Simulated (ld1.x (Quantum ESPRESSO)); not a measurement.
# Pseudopotential generation for Tm: TM, PBEsol

Task: generate the file, and judge it by its errors in other configurations, its logarithmic derivatives, its ghosts and its cutoff.

The numbers are computed with ld1.x (Quantum ESPRESSO) 7.5 (PBEsol, scalar-relativistic, spin-unpolarised reference atom).

### 1 Settings

Typed settings, in words:

| Item | Value |
| --- | --- |
| element | thulium (Tm, Z = 69) |
| type | norm-conserving Troullier–Martins (Kleinman–Bylander form) |
| frozen core | [Kr] 4d10 |
| valence charge | 23 |
| reference configuration | 4f13 5s2 5p6 5d0 6s1 6p0 (charge +1) |
| partial waves | 5s (bound): rc 1.75 bohr; 5p (bound): rc 2.25 bohr; 4f (bound): rc 0.65 bohr; 5d (bound, empty): rc 1.95 bohr |
| occupied shells without a wave | 6s |
| local potential | the d channel |
| core correction | a·sin(br)/r model core inside 0.40 bohr |

The nodes and maxima of the atom's own shells, from an earlier all-electron run, set the scale for the radii.

All-electron outer shells of the reference configuration (PBEsol, scalar-relativistic, ld1.x):

```
shell  level (eV)  outermost node (bohr)  outermost maximum (bohr)
   4p     -332.62                   0.26                      0.49
   4d     -178.13                   0.24                      0.50
   5s      -60.17                   0.59                      1.10
   5p      -33.67                   0.64                      1.26
   4f       -9.80                      –                      0.50
   6s       -9.15                   1.48                      3.09
   5d       -6.58                   0.72                      1.97
   6p       -5.46                   1.81                      4.07
```

### 2 Generation

Tm.in

```
 &input
   title='Tm', zed=69., rel=1, dft='PBESOL', iswitch=3,
   config='[Xe] 4f13 5d0 6s1 6p0',
   nld=4, rlderiv=2.45, eminld=-6.0, emaxld=5.0, deld=0.02
 /
 &inputp
   pseudotype=2, tm=.true., lloc=2,
   nlcc=.true., rcore=0.40,
   file_pseudopw='Tm.UPF', file_wfcaegen='ae.wfc', file_wfcncgen='nc.wfc', file_beta='beta', file_chi='chi'
 /
4
5S  1  0   2.00   0.00  1.75  1.75  0.0
5P  2  1   6.00   0.00  2.25  2.25  0.0
4F  4  3  13.00   0.00  0.65  0.65  0.0
5D  3  2   0.00   0.00  1.95  1.95  0.0
 &test
   configts(1)='4f13 5s2 5p6 5d0 6s1 6p0'
 /
```

Started as:

```console
$ ld1.x < Tm.in > Tm.out
```

The output, Tm.out (without the banner and most projector matrices):

```text
     Program LD1 v.7.5
     --------------------------- All-electron run ----------------------------

     Tm
     scalar relativistic calculation

     atomic number is 69.00
     dft =PBESOL   lsd =0 sic =0 latt =0  beta=0.20 tr2=1.0E-14
     Exchange-correlation= PBESOL
                           (   1   4  10   8   0   0   0)
     mesh =1269 r(mesh) = 101.07810 a.u. xmin = -7.00 dx = 0.01250
     1 Ry =  13.60569312 eV, c = 137.03599908

     n l     nl                  e(Ry)          e(Ha)          e(eV)
     1 0     1S 1( 2.00)     -4356.6559     -2178.3280    -59275.3237
     2 0     2S 1( 2.00)      -735.4612      -367.7306    -10006.4594
     2 1     2P 1( 6.00)      -649.4579      -324.7289     -8836.3246
     3 0     3S 1( 2.00)      -165.6507       -82.8253     -2253.7919
     3 1     3P 1( 6.00)      -139.6135       -69.8068     -1899.5391
     4 0     4S 1( 2.00)       -33.0019       -16.5010      -449.0142
     4 1     4P 1( 6.00)       -24.4469       -12.2234      -332.6163
     3 2     3D 1(10.00)      -107.4691       -53.7345     -1462.1913
     5 0     5S 1( 2.00)        -4.4223        -2.2111       -60.1679
     5 1     5P 1( 6.00)        -2.4746        -1.2373       -33.6690
     4 2     4D 1(10.00)       -13.0923        -6.5461      -178.1298
     4 3     4F 1(13.00)        -0.7206        -0.3603        -9.8047
     5 2     5D 1( 0.00)        -0.4834        -0.2417        -6.5764
     6 0     6S 1( 1.00)        -0.6727        -0.3363        -9.1520
     6 1     6P 1( 0.00)        -0.4014        -0.2007        -5.4612

     final scf error:  1.8E-15 reached in  32 iterations

     Etot =  -27125.911259 Ry,  -13562.955630 Ha, -369066.824274 eV

     Ekin =   29485.894572 Ry,   14742.947286 Ha,  401176.033008 eV
     Encl =  -66652.092046 Ry,  -33326.046023 Ha, -906847.910379 eV
     Eh   =   10601.698770 Ry,    5300.849385 Ha,  144243.460048 eV
     Exc  =    -561.412556 Ry,    -280.706278 Ha,   -7638.406951 eV

     normalization and overlap integrals

     s(1S/1S) =  1.000000  <r> =   0.0200  <r2> =    0.0005  r(max) =   0.0126
     s(2S/2S) =  1.000000  <r> =   0.0849  <r2> =    0.0085  r(max) =   0.0718
     s(2P/2P) =  1.000000  <r> =   0.0754  <r2> =    0.0069  r(max) =   0.0588
     s(3S/3S) =  1.000000  <r> =   0.2210  <r2> =    0.0558  r(max) =   0.2026
     s(3P/3P) =  1.000000  <r> =   0.2204  <r2> =    0.0563  r(max) =   0.2001
     s(4S/4S) =  1.000000  <r> =   0.4979  <r2> =    0.2800  r(max) =   0.4623
     s(4P/4P) =  1.000000  <r> =   0.5286  <r2> =    0.3181  r(max) =   0.4860
     s(3D/3D) =  1.000000  <r> =   0.1999  <r2> =    0.0469  r(max) =   0.1638
     s(5S/5S) =  1.000000  <r> =   1.2300  <r2> =    1.7059  r(max) =   1.0952
     s(5P/5P) =  1.000000  <r> =   1.4696  <r2> =    2.4647  r(max) =   1.2566
     s(4D/4D) =  1.000000  <r> =   0.5718  <r2> =    0.3799  r(max) =   0.4983
     s(4F/4F) =  1.000000  <r> =   0.8055  <r2> =    0.9009  r(max) =   0.4983
     s(5D/5D) =  1.000000  <r> =   2.7883  <r2> =    9.4953  r(max) =   1.9707
     s(6S/6S) =  1.000000  <r> =   3.5746  <r2> =   14.4082  r(max) =   3.0907
     s(6P/6P) =  1.000000  <r> =   4.6979  <r2> =   24.9138  r(max) =   4.0690

     ------------------------ End of All-electron run ------------------------

     --------------------- Generating NC pseudopotential ---------------------

      Generating local pot.: lloc=2, matching radius rcloc =   1.9500

      Computing core charge for nlcc:

       r > 0.40 : true rho core
       r < 0.40 : rho core = a sin(br)/r    a= 104.41  b=   4.26

      Integrated core pseudo-charge :  22.86

      Wfc   5S  rcut= 1.761  Using Troullier-Martins method

      Wfc   5P  rcut= 2.261  Using Troullier-Martins method

      Wfc   4F  rcut= 0.648  Using Troullier-Martins method

     ------------------- End of pseudopotential generation -------------------

     [... the all-electron block is printed once more ...]


     Computing logarithmic derivative in   2.45264
     Computing logarithmic derivative in   2.45264
     Computing the partial wave expansion
     R is outside the sphere for l=    0 j= 0.00
     R is outside the sphere for l=    1 j= 0.00
       no projector for channel:   2
     R is outside the sphere for l=    3 j= 0.00

     ---------------------- Testing the pseudopotential ----------------------

     Tm
     scalar relativistic calculation

     atomic number is 69.00   valence charge is 23.00
     dft =PBESOL   lsd =0 sic =0 latt =0  beta=0.20 tr2=1.0E-14
     mesh =1269 r(mesh) = 101.07810 xmin = -7.00 dx = 0.01250

     n l     nl             e AE (Ry)        e PS (Ry)    De AE-PS (Ry)
     4 3     4F   1(13.00)       -0.72063       -0.71951       -0.00113
     1 0     5S   1( 2.00)       -4.42226       -4.42226        0.00000
     2 1     5P   1( 6.00)       -2.47462       -2.47462        0.00000
     3 2     5D   1( 0.00)       -0.48335       -0.48335       -0.00000
     2 0     6S   1( 1.00)       -0.67266       -0.64167       -0.03099  !
     3 1     6P   1( 0.00)       -0.40139       -0.41793        0.01654  !

     eps = 6.1E-15  iter = 13

     Etot =  -27125.911259 Ry,  -13562.955630 Ha, -369066.824274 eV
     Etotps =  -518.817248 Ry,    -259.408624 Ha,   -7058.868264 eV

     Ekin =     628.284651 Ry,     314.142326 Ha,    8548.248156 eV
     Encl =    -900.855817 Ry,    -450.427908 Ha,  -12256.767790 eV
     Ehrt =     413.149911 Ry,     206.574956 Ha,    5621.190908 eV
     Ecxc =    -139.503357 Ry,     -69.751678 Ha,   -1898.039859 eV
     (Ecc =     -78.593469 Ry,     -39.296735 Ha,   -1069.318626 eV)
     Epseu=    -519.892637 Ry,    -259.946319 Ha,   -7073.499679 eV

     ---------------------- End of pseudopotential test ----------------------
```

Run time: 4.5 s. Hardware: 1 thread of Neoverse-V1, shared host. (Generation and the later configuration tests together.)

All-electron and pseudo partial waves u(r) = r·R(r), from the program's wave files:

```
r (bohr)    5p AE   5p PS
   0.113   0.1813  0.0186
   0.225   0.1331  0.0721
   0.338  -0.3635  0.1570
   0.450  -0.4568  0.2646
   0.563  -0.2183  0.3878
   0.675   0.1237  0.5140
   0.788   0.4410  0.6352
   0.900   0.6787  0.7397
   1.013   0.8348  0.8221
   1.125   0.9181  0.8762
   1.238   0.9463  0.9014
   1.350   0.9344  0.8987
   1.463   0.8954  0.8720
   1.575   0.8400  0.8269
   1.688   0.7747  0.7686
   1.800   0.7061  0.7038
   1.913   0.6365  0.6359
   2.025   0.5698  0.5697
   2.138   0.5062  0.5062
   2.250   0.4478  0.4478
   2.363   0.3940  0.3940
   2.475   0.3457  0.3457
   2.588   0.3020  0.3020
   2.700   0.2635  0.2635
   2.813   0.2291  0.2291
   2.925   0.1990  0.1990
```

### 3 Configuration tests

Tm.test.in

```
 &input
   title='Tm', zed=69., rel=1, dft='PBESOL', iswitch=2,
   config='[Xe] 4f13 5d0 6s1 6p0'
 /
 &test
   file_pseudo='Tm.UPF', nconf=8,
   configts(1)='4f13 5s2 5p6 5d0 6s1 6p0',
   configts(2)='4f13 5s2 5p6 5d0 6s2 6p0',
   configts(3)='4f13 5s2 5p6 5d0 6s0 6p0',
   configts(4)='4f12 5s2 5p6 5d0 6s0 6p0',
   configts(5)='4f13 5s2 5p6 5d0 6s1 6p1',
   configts(6)='4f13 5s2 5p6 5d1 6s0 6p0',
   configts(7)='4f14 5s2 5p6 5d0 6s0 6p0',
   configts(8)='4f12 5s2 5p6 5d1 6s2 6p0'
 /
```

Started as:

```console
$ ld1.x < Tm.test.in > Tm.test.out
```

Tm.test.out, the pseudopotential blocks:

```text
     ---------------------- Testing the pseudopotential ----------------------

     Tm
     scalar relativistic calculation

     atomic number is 69.00   valence charge is 23.00
     dft =PBESOL   lsd =0 sic =0 latt =0  beta=0.20 tr2=1.0E-14
     mesh =1269 r(mesh) = 101.07810 xmin = -7.00 dx = 0.01250

     n l     nl             e AE (Ry)        e PS (Ry)    De AE-PS (Ry)
     4 3     4F   1(13.00)       -0.72063       -0.71951       -0.00113
     1 0     5S   1( 2.00)       -4.42226       -4.42226        0.00000
     2 1     5P   1( 6.00)       -2.47462       -2.47462        0.00000
     3 2     5D   1( 0.00)       -0.48335       -0.48335       -0.00000
     2 0     6S   1( 1.00)       -0.67266       -0.64167       -0.03099  !
     3 1     6P   1( 0.00)       -0.40139       -0.41793        0.01654  !

     eps = 6.2E-15  iter = 13

     Etot =  -27125.911259 Ry,  -13562.955630 Ha, -369066.824272 eV
     Etotps =  -518.817247 Ry,    -259.408623 Ha,   -7058.868247 eV

     Ekin =     628.284654 Ry,     314.142327 Ha,    8548.248190 eV
     Encl =    -900.855816 Ry,    -450.427908 Ha,  -12256.767786 eV
     Ehrt =     413.149911 Ry,     206.574956 Ha,    5621.190905 eV
     Ecxc =    -139.503357 Ry,     -69.751678 Ha,   -1898.039860 eV
     (Ecc =     -78.593469 Ry,     -39.296735 Ha,   -1069.318626 eV)
     Epseu=    -519.892639 Ry,    -259.946319 Ha,   -7073.499698 eV

     ---------------------- End of pseudopotential test ----------------------

     ---------------------- Testing the pseudopotential ----------------------

     Tm
     [...]
     n l     nl             e AE (Ry)        e PS (Ry)    De AE-PS (Ry)
     4 3     4F   1(13.00)       -0.23060       -0.24284        0.01224  !
     1 0     5S   1( 2.00)       -3.92639       -3.94024        0.01385  !
     2 1     5P   1( 6.00)       -1.97978       -1.99315        0.01338  !
     3 2     5D   1( 0.00)       -0.05901       -0.05770       -0.00131
     2 0     6S   1( 2.00)       -0.28605       -0.25488       -0.03117  !
     3 1     6P   1( 0.00)       -0.08075       -0.07936       -0.00140

     eps = 5.1E-15  iter = 19

     Etot =  -27126.386792 Ry,  -13563.193396 Ha, -369073.294222 eV
     Etotps =  -519.260657 Ry,    -259.630328 Ha,   -7064.901149 eV
     dEtot_ae =      -0.475533 Ry
     dEtot_ps =      -0.443410 Ry,   Delta E=      -0.032122 Ry

     [...]
     ---------------------- End of pseudopotential test ----------------------

     ---------------------- Testing the pseudopotential ----------------------

     Tm
     [...]
     n l     nl             e AE (Ry)        e PS (Ry)    De AE-PS (Ry)
     4 3     4F   1(13.00)       -1.29225       -1.27417       -0.01808  !
     1 0     5S   1( 2.00)       -5.00173       -4.98452       -0.01721  !
     2 1     5P   1( 6.00)       -3.04993       -3.03473       -0.01520  !
     3 2     5D   1( 0.00)       -0.98175       -0.98246        0.00072
     2 0     6S   1( 0.00)       -1.09336       -1.06959       -0.02378  !
     3 1     6P   1( 0.00)       -0.75031       -0.80880        0.05849  !

     eps = 4.0E-15  iter = 11

     Etot =  -27125.030639 Ry,  -13562.515320 Ha, -369054.842832 eV
     Etotps =  -517.963667 Ry,    -258.981834 Ha,   -7047.254703 eV
     dEtot_ae =       0.880620 Ry
     dEtot_ps =       0.853580 Ry,   Delta E=       0.027040 Ry

     [...]
     ---------------------- End of pseudopotential test ----------------------

     ---------------------- Testing the pseudopotential ----------------------

     Tm
     [...]
     n l     nl             e AE (Ry)        e PS (Ry)    De AE-PS (Ry)
     4 3     4F   1(12.00)       -2.63062       -2.62356       -0.00706  !
     1 0     5S   1( 2.00)       -6.16866       -6.14169       -0.02697  !
     2 1     5P   1( 6.00)       -4.13715       -4.11057       -0.02657  !
     3 2     5D   1( 0.00)       -1.83583       -1.81941       -0.01642  !
     2 0     6S   1( 0.00)       -1.74596       -1.69343       -0.05253  !
     3 1     6P   1( 0.00)       -1.30062       -1.41159        0.11097  !

     eps = 2.4E-15  iter = 15

     Etot =  -27123.085688 Ry,  -13561.542844 Ha, -369028.380419 eV
     Etotps =  -516.035052 Ry,    -258.017526 Ha,   -7021.014561 eV
     dEtot_ae =       2.825571 Ry
     dEtot_ps =       2.782195 Ry,   Delta E=       0.043377 Ry

     [...]
     ---------------------- End of pseudopotential test ----------------------

     ---------------------- Testing the pseudopotential ----------------------

     Tm
     [...]
     n l     nl             e AE (Ry)        e PS (Ry)    De AE-PS (Ry)
     4 3     4F   1(13.00)       -0.34462       -0.32583       -0.01879  !
     1 0     5S   1( 2.00)       -4.04490       -4.02755       -0.01735  !
     2 1     5P   1( 6.00)       -2.09721       -2.08088       -0.01633  !
     3 2     5D   1( 0.00)       -0.13759       -0.12115       -0.01644  !
     2 0     6S   1( 1.00)       -0.34943       -0.30559       -0.04384  !
     3 1     6P   1( 1.00)       -0.13165       -0.12030       -0.01136  !

     eps = 5.6E-15  iter = 21

     Etot =  -27126.175295 Ry,  -13563.087647 Ha, -369070.416662 eV
     Etotps =  -519.080129 Ry,    -259.540064 Ha,   -7062.444939 eV
     dEtot_ae =      -0.264036 Ry
     dEtot_ps =      -0.262882 Ry,   Delta E=      -0.001154 Ry

     [...]
     ---------------------- End of pseudopotential test ----------------------

     ---------------------- Testing the pseudopotential ----------------------

     Tm
     [...]
     n l     nl             e AE (Ry)        e PS (Ry)    De AE-PS (Ry)
     4 3     4F   1(13.00)       -0.60908       -0.59876       -0.01032  !
     1 0     5S   1( 2.00)       -4.30248       -4.28935       -0.01314  !
     2 1     5P   1( 6.00)       -2.36214       -2.34862       -0.01352  !
     3 2     5D   1( 1.00)       -0.41158       -0.40717       -0.00441
     2 0     6S   1( 0.00)       -0.61837       -0.59217       -0.02621  !
     3 1     6P   1( 0.00)       -0.36414       -0.38044        0.01630  !

     eps = 5.6E-15  iter = 13

     Etot =  -27125.712829 Ry,  -13562.856415 Ha, -369064.124496 eV
     Etotps =  -518.644493 Ry,    -259.322247 Ha,   -7056.517813 eV
     dEtot_ae =       0.198430 Ry
     dEtot_ps =       0.172754 Ry,   Delta E=       0.025676 Ry

     [...]
     ---------------------- End of pseudopotential test ----------------------

     ---------------------- Testing the pseudopotential ----------------------

     Tm
     [...]
     n l     nl             e AE (Ry)        e PS (Ry)    De AE-PS (Ry)
     4 3     4F   1(14.00)       -0.26539       -0.25872       -0.00667  !
     1 0     5S   1( 2.00)       -4.05327       -4.05634        0.00307
     2 1     5P   1( 6.00)       -2.15509       -2.16006        0.00497
     3 2     5D   1( 0.00)       -0.32272       -0.33284        0.01011  !
     2 0     6S   1( 0.00)       -0.55684       -0.54650       -0.01035  !
     3 1     6P   1( 0.00)       -0.32232       -0.34520        0.02287  !

     eps = 1.1E-15  iter = 21

     Etot =  -27125.775235 Ry,  -13562.887618 Ha, -369064.973571 eV
     Etotps =  -518.689858 Ry,    -259.344929 Ha,   -7057.135036 eV
     dEtot_ae =       0.136024 Ry
     dEtot_ps =       0.127389 Ry,   Delta E=       0.008635 Ry

     [...]
     ---------------------- End of pseudopotential test ----------------------

     ---------------------- Testing the pseudopotential ----------------------

     Tm
     [...]
     n l     nl             e AE (Ry)        e PS (Ry)    De AE-PS (Ry)
     4 3     4F   1(12.00)       -0.70535       -0.74985        0.04450  !
     1 0     5S   1( 2.00)       -4.24002       -4.25692        0.01690  !
     2 1     5P   1( 6.00)       -2.23463       -2.24600        0.01137  !
     3 2     5D   1( 1.00)       -0.14650       -0.14225       -0.00425
     2 0     6S   1( 2.00)       -0.33151       -0.28983       -0.04168  !
     3 1     6P   1( 0.00)       -0.09651       -0.10030        0.00379

     eps = 7.1E-15  iter = 20

     Etot =  -27126.022825 Ry,  -13563.011413 Ha, -369068.342209 eV
     Etotps =  -518.870772 Ry,    -259.435386 Ha,   -7059.596496 eV
     dEtot_ae =      -0.111566 Ry
     dEtot_ps =      -0.053525 Ry,   Delta E=      -0.058041 Ry

     [...]
     ---------------------- End of pseudopotential test ----------------------
```

The tests as a table, with energies relative to 4f13 5s2 5p6 5d0 6s1 6p0. The frozen-core shift comes from a second all-electron run, not shown, with the core orbitals held at their reference shape; it is that run's ΔE less the relaxed one.

```tsv
valence configuration	charge	ΔE all-electron (eV)	error AE − PS (meV)	frozen-core shift (meV)
4f13 5s2 5p6 5d0 6s2 6p0	0	-6.470	-437	-3.5
4f13 5s2 5p6 5d0 6s0 6p0	+2	11.981	+368	+5.7
4f12 5s2 5p6 5d0 6s0 6p0	+3	38.444	+590	-1.8
4f13 5s2 5p6 5d0 6s1 6p1	0	-3.592	-16	-1.6
4f13 5s2 5p6 5d1 6s0 6p0	+1	2.700	+349	+2.2
4f14 5s2 5p6 5d0 6s0 6p0	+1	1.851	+117	+57
4f12 5s2 5p6 5d1 6s2 6p0	0	-1.518	-790	-0.2
```

### 4 Does it scatter like the atom?

Taken from the files of the generation run. The phase is arctan(r·u′/u) with u = r·R, unwrapped, with energies in Ry. A pole is an energy at which the radial function vanishes at the test radius. The pseudo phase is shifted by a multiple of π to meet the all-electron one at the reference energy. Levels narrower than the energy grid can be missing from the poles. The last column is the largest difference on the grid between −1 and +1 Ry.

```tsv
channel	radius (bohr)	reference (Ry)	poles AE	poles PS	window around the reference with phases within 0.05 rad (Ry)	largest difference near zero (rad)
s	2.45	-4.42	-4.29, 4.06	-4.29	below -1.1	0.538
p	2.45	-2.47	-2.10	-2.11, 3.87	below -0.4	0.501
d	2.45	-0.48	0.94	0.93	below 3.6	0.001
f	2.45	-0.72	-0.66, 4.67	-0.66	below 1.1	0.026
```

Phases (rad) along the scan:

```
E (Ry)    s AE    s PS    f AE    f PS
 -6.00   1.354   1.355   1.411   1.411
 -5.48   1.323   1.324   1.404   1.404
 -4.96   1.238   1.240   1.397   1.397
 -4.44  -1.272  -1.272   1.388   1.388
 -3.92  -1.711  -1.709   1.377   1.377
 -3.40  -1.773  -1.770   1.365   1.365
 -2.88  -1.817  -1.811   1.349   1.350
 -2.36  -1.863  -1.853   1.330   1.330
 -1.84  -1.923  -1.905   1.302   1.303
 -1.32  -2.015  -1.980   1.253   1.255
 -0.80  -2.179  -2.100   0.722   0.737
 -0.28  -2.534  -2.326  -1.860  -1.855
  0.24  -3.308  -2.808  -1.966  -1.956
  0.76  -4.023  -3.580  -2.110  -2.084
  1.28  -4.338  -4.100  -2.410  -2.330
  1.80  -4.487  -4.343  -3.160  -2.915
  2.32  -4.572  -4.469  -4.015  -3.797
  2.84  -4.628  -4.546  -4.375  -4.261
  3.36  -4.670  -4.598  -4.535  -4.460
  3.88  -4.702  -4.636  -4.625  -4.566
  4.40  -4.731  -4.665  -4.686  -4.633
  4.92  -4.756  -4.689  -4.735  -4.680
```

### 5 Cutoff and ghost test in a Bessel basis

This step uses the generator's waves and projectors in a separate script. Basis: spherical Bessel functions vanishing at 20 bohr, q² up to the cutoff; potential fixed at the reference.

Even at 400 Ry an occupied level stays 291 mRy from its reference, so no cutoffs are read. The ghost test is not conclusive.

### 6 Outcome

| quantity | value |
| --- | --- |
| cutoffs | not determined |
| bound ghosts | not determined |
| largest miss of a reference level | 422 meV (6s) |
| largest test error (AE − PS) | -790 meV, for 4f12 5s2 5p6 5d1 6s2 6p0 |
| largest phase difference near zero energy, channels read | 0.538 rad |

What this shows: Already in the reference configuration the 6s level is off by 422 meV; it has no partial wave or projector of its own. The worst unpolarised test, 4f12 5s2 5p6 5d1 6s2 6p0, is off by 790 meV on 1.5 eV; by total energies transferability rates as poor. Freezing the core alone would shift it much less, so the error comes from the pseudisation. Even at 400 Ry an occupied level stays 291 mRy from its reference, so no cutoffs are read. Ghosts could not be judged. Near zero energy the largest phase difference among the channels read is 0.54 rad, in the s channel. All of this concerns the isolated atom, not yet a solid.
